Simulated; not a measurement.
# CH₆B₂O₃: geometry optimisation

The task: find the minimum of CH₆B₂O₃ nearest to the start.

Computed with an electronic-structure code. Level: RHF/def2-SVP.

### 1 Where the work starts

SMILES `BOC(B)(O)O`, 12 atoms, charge 0, spin multiplicity 1.

Atoms are counted from 1 here; the program's logs count them from 0.

Bond lengths: B1–O2 1.363 Å, B1–H7 1.220 Å, B1–H8 1.212 Å, O2–C3 1.395 Å, C3–B4 1.565 Å, C3–O5 1.328 Å, B4–O6 1.645 Å, B4–H9 1.213 Å, B4–H10 1.217 Å, O5–H11 0.984 Å, O6–H12 0.981 Å. Angles: O2–B1–H7 120.9°, O2–B1–H8 116.0°, H7–B1–H8 123.1°, B1–O2–C3 126.0°, O2–C3–B4 120.1°, O2–C3–O5 116.3°, B4–C3–O5 123.4°, C3–B4–O6 62.6°, C3–B4–H9 117.0°, C3–B4–H10 117.9°, O6–B4–H9 110.6°, O6–B4–H10 112.2°, H9–B4–H10 121.1°, C3–O5–H11 110.0°, B4–O6–H12 106.1°.

Geometry (Å):

```xyz
12
CH6B2O3
B    -0.7178   -1.9718    0.0186
O    -0.5745   -0.6674    0.3861
C     0.1693    0.2991   -0.2917
B    -0.1571    1.8175   -0.0982
O     1.0713   -0.1505   -1.1563
O     0.9064    1.1320    0.9523
H    -0.1659   -2.4049   -0.9790
H    -1.4060   -2.6554    0.7446
H     0.4112    2.6006   -0.8295
H    -1.2091    2.1096    0.4387
H     1.3639   -1.0542   -0.8987
H     0.3852    0.8903    1.7471
```

### 2 Relaxation

input.yaml

```yaml
crystal:
  periodic: [false, false, false]
  atoms:
    - { symbol: B, position_ang: [-0.717798, -1.97176, 0.018616] }
    - { symbol: O, position_ang: [-0.574452, -0.667435, 0.386069] }
    - { symbol: C, position_ang: [0.169275, 0.29912, -0.291732] }
    - { symbol: B, position_ang: [-0.157057, 1.817523, -0.098231] }
    - { symbol: O, position_ang: [1.0713, -0.150465, -1.1563] }
    - { symbol: O, position_ang: [0.90643, 1.13196, 0.952318] }
    - { symbol: H, position_ang: [-0.165851, -2.404937, -0.979037] }
    - { symbol: H, position_ang: [-1.406048, -2.655396, 0.744626] }
    - { symbol: H, position_ang: [0.411158, 2.60063, -0.829501] }
    - { symbol: H, position_ang: [-1.209099, 2.109636, 0.438747] }
    - { symbol: H, position_ang: [1.363886, -1.054239, -0.898716] }
    - { symbol: H, position_ang: [0.385156, 0.890262, 1.747141] }
basis:
  gaussian: { orbitals: def2-SVP }
hamiltonian:
  xc: hf
output:
  forces: true
relax:
  f_tol: 0.003
  max_steps: 120
```

Command:

```console
dft run input.yaml --threads 1 --pin off --max-ram 2560MiB --backend cpu --events-out ev --progress --plain --runs-dir out
```

Output (excerpt; [...] marks lines left out):

```text
Warning: RAYON_NUM_THREADS=1 ignored (pool sized by the plan → 1); use --threads N
[...]
Functional definition: HF
[...]
1248 factors; integrals over basis functions are off by at most 2.7e-4 eV
[...]
mean field -8573.15858506 eV, -315.0577669054 hartree, gradient 2.8e-5 eV, S^2 0.000000; 0 other end points of the search recorded, 0 dependent functions left out
[...]
reference -8573.15858506 eV, -315.0577669054 hartree; 23, 23 occupied and 91, 91 virtual orbitals, 1248 factors
relax step   1: F+E_penalty+E_count = -8573.15858506 eV  Δ(F+E_penalty+E_count) = +0.000e0 eV  max|allowed force component| = 1.802e0 eV/Å  Δτ_max = 0.0000 Å  (37 SCF iters, accepted)
[...]
relax step   8: F+E_penalty+E_count = -8573.68438108 eV  Δ(F+E_penalty+E_count) = +2.147e-2 eV  max|allowed force component| = 1.898e0 eV/Å  Δτ_max = 0.1950 Å  (34 SCF iters, rejected (line search))
[...]
relax step  15: F+E_penalty+E_count = -8573.83964109 eV  Δ(F+E_penalty+E_count) = -7.943e-3 eV  max|allowed force component| = 1.982e-1 eV/Å  Δτ_max = 0.0586 Å  (34 SCF iters, accepted)
[...]
relax step  22: F+E_penalty+E_count = -8573.87853773 eV  Δ(F+E_penalty+E_count) = -3.059e-4 eV  max|allowed force component| = 7.724e-2 eV/Å  Δτ_max = 0.0168 Å  (35 SCF iters, accepted)
[...]
relax step  29: F+E_penalty+E_count = -8573.87918757 eV  Δ(F+E_penalty+E_count) = -1.526e-5 eV  max|allowed force component| = 3.284e-3 eV/Å  Δτ_max = 0.0025 Å  (35 SCF iters, accepted)
[...]
1248 factors; integrals over basis functions are off by at most 3.7e-4 eV
[...]
mean field -8573.87918965 eV, -315.0842486354 hartree, gradient 7.9e-5 eV, S^2 0.000000; 1 other end points of the search recorded, 0 dependent functions left out
[...]
reference -8573.87918965 eV, -315.0842486354 hartree; 23, 23 occupied and 91, 91 virtual orbitals, 1248 factors
Total energy: -8573.87918965 eV, -315.0842486354 hartree
Atom 0 at    -1.002551    -1.591726    -0.011885 Å, force    -0.000336    -0.000048    -0.000611 eV/Å
Atom 1 at    -0.067798    -0.863821     0.623671 Å, force    -0.000088     0.000465    -0.000647 eV/Å
Atom 2 at     0.529764     0.272139     0.055660 Å, force     0.001606     0.000718     0.002659 eV/Å
Atom 3 at    -0.479878     1.387311    -0.489596 Å, force    -0.000819     0.000514    -0.001267 eV/Å
Atom 4 at     1.444616    -0.102242    -0.877919 Å, force    -0.000074    -0.000294    -0.001892 eV/Å
Atom 5 at     1.175568     0.927988     1.098498 Å, force     0.000438    -0.000130     0.000792 eV/Å
Atom 6 at    -1.428149    -1.235051    -1.079084 Å, force    -0.000502    -0.000044    -0.000086 eV/Å
Atom 7 at    -1.402083    -2.583751     0.526522 Å, force    -0.000115    -0.000006     0.000169 eV/Å
Atom 8 at    -0.125609     2.135271    -1.348240 Å, force    -0.000436    -0.000876     0.000512 eV/Å
Atom 9 at    -1.533232     1.518447     0.063290 Å, force     0.000089    -0.000378    -0.000116 eV/Å
Atom 10 at     2.155697    -0.561984    -0.450437 Å, force     0.000096     0.000059     0.000759 eV/Å
Atom 11 at     0.810555     0.642318     1.923521 Å, force     0.000141     0.000021    -0.000271 eV/Å
Dipole moment:    -0.079757    -0.124912     0.233912 e Å
```

It took 5.3 min on 1 thread of Intel Xeon at 2.50GHz (Skylake/Cascade Lake), shared host; peak memory 0.24 GiB.

The steps of the relaxation: (the energy doesn't fall at every step)

| step | energy from step 1 (eV) | largest force component (eV/Å) |
| --- | --- | --- |
| 1 | 0.0000 | 1.8016 |
| 2 | -0.1750 | 0.9789 |
| 3 | -0.2463 | 0.7361 |
| 4 | -0.2968 | 0.6076 |
| 5 | -0.3231 | 1.2836 |
| 6 | -0.4381 | 0.7151 |
| 7 | -0.5473 | 1.2296 |
| 8 | -0.5258 | 1.8978 |
| 9 | -0.6201 | 0.5219 |
| 10 | -0.6473 | 0.1996 |
| 11 | -0.6598 | 0.1586 |
| 12 | -0.6644 | 0.1473 |
| 13 | -0.6731 | 0.3604 |
| 14 | -0.6674 | 0.5089 |
| 15 | -0.6811 | 0.1982 |
| 16 | -0.6909 | 0.1449 |
| 17 | -0.7022 | 0.1346 |
| 18 | -0.7107 | 0.1444 |
| 19 | -0.7175 | 0.0824 |
| 20 | -0.7007 | 0.3411 |
| 21 | -0.7196 | 0.1316 |
| 22 | -0.7200 | 0.0772 |
| 23 | -0.7199 | 0.0824 |
| 24 | -0.7200 | 0.0721 |
| 25 | -0.7204 | 0.0179 |
| 26 | -0.7205 | 0.0181 |
| 27 | -0.7206 | 0.0069 |
| 28 | -0.7206 | 0.0098 |
| 29 | -0.7206 | 0.0033 |
| 30 | -0.7206 | 0.0027 |

Distances of close pairs at the start and the end, largest changes first:

| bond | before (Å) | after (Å) | change (Å) |
| --- | --- | --- | --- |
| B4–O6 | 1.645 | 2.340 | +0.695 |
| C3–O6 | 1.669 | 1.391 | -0.278 |
| O5–H11 | 0.984 | 0.949 | -0.036 |
| C3–B4 | 1.565 | 1.600 | +0.035 |
| O6–H12 | 0.981 | 0.946 | -0.034 |
| C3–O5 | 1.328 | 1.360 | +0.032 |
| B4–H9 | 1.213 | 1.193 | -0.020 |
| B4–H10 | 1.217 | 1.197 | -0.020 |

### 3 Summary of results

| quantity | value |
| --- | --- |
| energy gained | 0.7206 eV |
| root mean square move | 0.783 Å |
| dipole moment | 1.33 D |

What this shows: Bond lengths: B1–O2 1.344 Å, B1–H7 1.203 Å, B1–H8 1.197 Å, O2–C3 1.404 Å, C3–B4 1.600 Å, C3–O5 1.360 Å, C3–O6 1.391 Å, B4–H9 1.193 Å, B4–H10 1.197 Å, O5–H11 0.949 Å, O6–H12 0.946 Å. Angles: O2–B1–H7 120.3°, O2–B1–H8 117.9°, H7–B1–H8 121.8°, B1–O2–C3 122.9°, O2–C3–B4 115.7°, O2–C3–O5 110.0°, O2–C3–O6 106.0°, B4–C3–O5 112.5°, B4–C3–O6 102.7°, O5–C3–O6 109.4°, C3–B4–H9 119.7°, C3–B4–H10 118.3°, H9–B4–H10 121.7°, C3–O5–H11 109.2°, C3–O6–H12 109.4°. No frequencies were computed here.
